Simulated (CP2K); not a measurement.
**C3GaN3 (Ga(CN)3) at PM3**

What is the vertical ionisation energy of C3GaN3 (Ga(CN)3) at PM3? 

The results are computed with CP2K 2026.2.

2 further runs of the same task are left out: 1 that didn't finish, 1 set aside as unsound or not needed.

### Step 1. The structure to begin with

C3GaN3: 7 atoms, total charge 0, spin state singlet. SMILES: `N#[C][Ga]([C]#N)[C]#N`. The shape comes from GFN2-xTB, which is rough for such elements, and wasn't checked as a minimum.

Bond lengths: Ga1–C2 1.995 Å, C2–N3 1.147 Å, Ga1–C4 1.995 Å, C4–N5 1.147 Å, Ga1–C6 1.995 Å, C6–N7 1.147 Å. Angles: Ga1–C2–N3 179.5°, C2–Ga1–C4 120.0°, C2–Ga1–C6 119.7°, C4–Ga1–C6 120.3°, Ga1–C4–N5 179.7°, Ga1–C6–N7 179.8°.

### Step 2. Energy and gradient at PM3

Input file job.inp:

```
&GLOBAL
 PROJECT job
 RUN_TYPE ENERGY_FORCE
 PRINT_LEVEL MEDIUM
&END GLOBAL

&FORCE_EVAL
 METHOD QS
 &DFT
  CHARGE 0
  MULTIPLICITY 1
  &QS
   METHOD PM3
   EPS_DEFAULT 1.0E-10
   &SE
    &COULOMB
     CUTOFF [angstrom] 50
     RC_RANGE [angstrom] 0
    &END COULOMB
    &EXCHANGE
     CUTOFF [angstrom] 50
     RC_RANGE [angstrom] 0
    &END EXCHANGE
   &END SE
  &END QS
  &POISSON
   PERIODIC NONE
   POISSON_SOLVER ANALYTIC
  &END POISSON
  # self-consistent field
  &SCF
   SCF_GUESS ATOMIC
   EPS_SCF 1.0E-07
   MAX_SCF 150
   &DIAGONALIZATION
    ALGORITHM STANDARD
   &END DIAGONALIZATION
   &MIXING
    METHOD DIRECT_P_MIXING
    ALPHA 0.4
   &END MIXING
  &END SCF
  &PRINT
   &MOMENTS
    PERIODIC F
    REFERENCE COM
    MAX_MOMENT 1
   &END MOMENTS
   &MO ON
    ENERGIES T
    OCCUPATION_NUMBERS T
    NDIGITS 6
    &EACH
     QS_SCF 0
    &END EACH
    ADD_LAST NUMERIC
   &END MO
   &HIRSHFELD OFF
   &END HIRSHFELD
  &END PRINT
 &END DFT
 # structure
 &SUBSYS
  # box in angstrom
  &CELL
   ABC [angstrom] 16.7 17.5 12
   PERIODIC NONE
  &END CELL
  &COORD
   Ga    -0.004530     0.002620    -0.008970
   C      1.990520     0.017690    -0.001700
   N      3.137310     0.016740     0.004630
   C     -1.014390     1.723650    -0.011630
   N     -1.590280     2.715320    -0.014100
   C     -0.980710    -1.736950     0.009720
   N     -1.537930    -2.739060     0.022050
  &END COORD
  &TOPOLOGY
   &CENTER_COORDINATES
   &END CENTER_COORDINATES
  &END TOPOLOGY
 &END SUBSYS
 # extra output
 &PRINT
  &FORCES ON
  &END FORCES
 &END PRINT
&END FORCE_EVAL
```

Run with:

```console
$ OMP_NUM_THREADS=1 cp2k.psmp -i job.inp > job.out 2>&1
```

The program printed, shortened:

```text
CP2K| version string:                                       CP2K version 2026.2
[...]
 GLOBAL| Method name                                                        CP2K
[...]
 GLOBAL| Run type                                                   ENERGY_FORCE
[...]
                             - Atoms:                                          7
[...]
                             - Spherical basis functions:                     28
[...]
 Number of electrons:                                                         30
[...]
     1 P_Mix/Diag. 0.40E+00    0.0     0.96819334       -25.6063229820 -2.56E+01
[...]
    20 DIIS/Diag.  0.46E-07    0.0     0.00000005       -32.9795235760 -9.24E-14
  *** SCF run converged in    20 steps ***
  Core-core repulsion energy [eV]:                           1706.03803620754775
  Core Hamiltonian energy [eV]:                             -1411.37425181635604
  Two-electron integral energy [eV]:                        -2384.16451964817225
  Electronic energy [eV]:                                   -2603.45651164044239
  Total energy [eV]:                                         -897.41847543289441
  Atomic reference energy [eV]:                               903.62701842401623
  Heat of formation [kcal/mol]:                               143.17241395669160
[...]
 SE_DIPOLE| Moment [Debye]          0.02782140      -0.01205522       0.05332287
 SE_DIPOLE| Derivative [a.u.]       0.00000000       0.00000000       0.00000000
 ENERGY| Total FORCE_EVAL ( QS ) energy [hartree]            -32.979523576000382
 FORCES| Atomic forces [hartree/bohr]
 FORCES|   Atom     x               y               z               |f|
 FORCES|      1  2.97895142E-04 -1.21711486E-04  1.02310180E-03   1.07251690E-03
 FORCES|      2 -8.00571835E-02 -5.00989680E-04 -4.63044340E-04   8.00600901E-02
 FORCES|      3  2.45370348E-02  6.83986235E-05  1.42133805E-04   2.45375418E-02
 FORCES|      4  4.05010623E-02 -6.92724615E-02 -4.11823737E-05   8.02434525E-02
 FORCES|      5 -1.24057675E-02  2.12895721E-02 -1.85366520E-05   2.46403996E-02
 FORCES|      6  3.92299011E-02  7.02516743E-02 -9.21619206E-04   8.04682065E-02
 FORCES|      7 -1.21029423E-02 -2.17144823E-02  2.79146965E-04   2.48611721E-02
 FORCES| Sum     7.63278329E-16  5.13478149E-16 -1.17093835E-17
 FORCES| Total atomic force                                       9.19994960E-16
[...]
```

It took 0.86 s on 1 thread of Intel Xeon 6975P-C (Granite Rapids), shared host; peak memory 0.18 GiB.

### Step 3. The doublet cation at the same level

Input file mol.inp:

```
&GLOBAL
  PROJECT mol
  RUN_TYPE ENERGY_FORCE
  PRINT_LEVEL MEDIUM
&END GLOBAL

&FORCE_EVAL
  METHOD QUICKSTEP
  &DFT
    CHARGE 1
    MULTIPLICITY 2
    SPIN_POLARIZED T
    &QS
      METHOD PM3
      EPS_DEFAULT 1.0E-10
      &SE
        &COULOMB
          CUTOFF [angstrom] 50
          RC_RANGE [angstrom] 0
        &END COULOMB
        &EXCHANGE
          CUTOFF [angstrom] 50
          RC_RANGE [angstrom] 0
        &END EXCHANGE
      &END SE
    &END QS
    &POISSON
      PERIODIC NONE
      POISSON_SOLVER ANALYTIC
    &END POISSON
    &SCF
      SCF_GUESS ATOMIC
      EPS_SCF 1.0E-07
      MAX_SCF 40
      &OT
        MINIMIZER DIIS
        PRECONDITIONER FULL_SINGLE_INVERSE
      &END OT
      &OUTER_SCF
        EPS_SCF 1.0E-07
        MAX_SCF 8
      &END OUTER_SCF
    &END SCF
    &PRINT
      &MOMENTS
        PERIODIC F
        REFERENCE COM
        MAX_MOMENT 1
      &END MOMENTS
      &MO_CUBES
        NLUMO 1
        NHOMO -1
        WRITE_CUBE F
      &END MO_CUBES
      &HIRSHFELD OFF
      &END HIRSHFELD
    &END PRINT
  &END DFT
  &SUBSYS
    &CELL
      ABC 16.7 17.5 12
      PERIODIC NONE
    &END CELL
    &COORD
      Ga    -0.004530     0.002620    -0.008970
      C      1.990520     0.017690    -0.001700
      N      3.137310     0.016740     0.004630
      C     -1.014390     1.723650    -0.011630
      N     -1.590280     2.715320    -0.014100
      C     -0.980710    -1.736950     0.009720
      N     -1.537930    -2.739060     0.022050
    &END COORD
    &TOPOLOGY
      &CENTER_COORDINATES
      &END CENTER_COORDINATES
    &END TOPOLOGY
  &END SUBSYS
  &PRINT
    &FORCES ON
    &END FORCES
  &END PRINT
&END FORCE_EVAL
```

Run with:

```console
$ OMP_NUM_THREADS=1 cp2k.psmp -i mol.inp > mol.out 2>&1
```

The program printed, shortened:

```text
CP2K| version string:                                       CP2K version 2026.2
[...]
 GLOBAL| Method name                                                        CP2K
[...]
 GLOBAL| Run type                                                   ENERGY_FORCE
[...]
                             - Atoms:                                          7
[...]
                             - Spherical basis functions:                     28
[...]
 Number of electrons:                                                         15
[...]
     1 OT DIIS     0.80E-01    0.0     0.15564438       -26.4959242908 -2.65E+01
[...]
     8 OT DIIS     0.80E-01    0.0     0.00000007       -32.5321901543 -7.97E-12
  *** SCF run converged in     8 steps ***
  Core-core repulsion energy [eV]:                           1706.03803620754775
  Core Hamiltonian energy [eV]:                             -1365.53623697250123
  Two-electron integral energy [eV]:                        -2451.49542643786617
  Electronic energy [eV]:                                   -2591.28395019143454
  Total energy [eV]:                                         -885.24591398388668
  Atomic reference energy [eV]:                               903.62701842401623
  Heat of formation [kcal/mol]:                               423.87837172854404
[...]
 SE_DIPOLE| Moment [Debye]          5.48781338      -9.34457023       0.08109903
 SE_DIPOLE| Derivative [a.u.]       0.00000000       0.00000000       0.00000000
[...]
 ENERGY| Total FORCE_EVAL ( QS ) energy [hartree]            -32.532190154328880
 FORCES| Atomic forces [hartree/bohr]
 FORCES|   Atom     x               y               z               |f|
 FORCES|      1  2.78588892E-02 -4.71163464E-02  1.17042235E-03   5.47488602E-02
 FORCES|      2 -8.99429861E-02  6.51735569E-03 -5.13875754E-04   9.01802681E-02
 FORCES|      3  2.48487504E-02 -1.32821078E-03  1.42672839E-04   2.48846317E-02
 FORCES|      4  1.94921644E-02 -3.32718086E-02 -8.11026124E-05   3.85611761E-02
 FORCES|      5 -9.11727381E-03  1.55911571E-02  1.05097864E-05   1.80612561E-02
 FORCES|      6  3.79084057E-02  8.22876541E-02 -1.00643458E-03   9.06052876E-02
 FORCES|      7 -1.10479497E-02 -2.26798011E-02  2.77807971E-04   2.52291051E-02
 FORCES| Sum    -4.02455846E-16  4.44089210E-16  3.03576608E-18
 FORCES| Total atomic force                                       5.99328917E-16
[...]
```

Run time: 1.9 s. Hardware: 1 thread of Intel Xeon 6975P-C (Granite Rapids), shared host; peak memory 0.19 GiB.

### Step 4. What came out

Level: PM3.

| quantity | value |
| --- | --- |
| singlet C3GaN3: total energy | -32.97952 Eh |
| singlet C3GaN3: dipole moment | 0.06 D |
| singlet C3GaN3: HOMO energy | -12.83 eV |
| singlet C3GaN3: heat of formation at this unrelaxed shape | 143.2 kcal/mol |
| singlet C3GaN3: largest force on an atom | 4.138 eV/Å |
| doublet cation: total energy | -32.53219 Eh |
| doublet cation: heat of formation at this unrelaxed shape | 423.9 kcal/mol |
| doublet cation: largest force on an atom | 4.659 eV/Å |
| vertical ionisation energy (to the doublet cation) | 12.173 eV |

What this shows: The vertical ionisation energy comes to 12.17 eV (281 kcal/mol). The largest force (singlet C3GaN3) is 4.14 eV/Å: the shape isn't a stationary point for this species at this level.
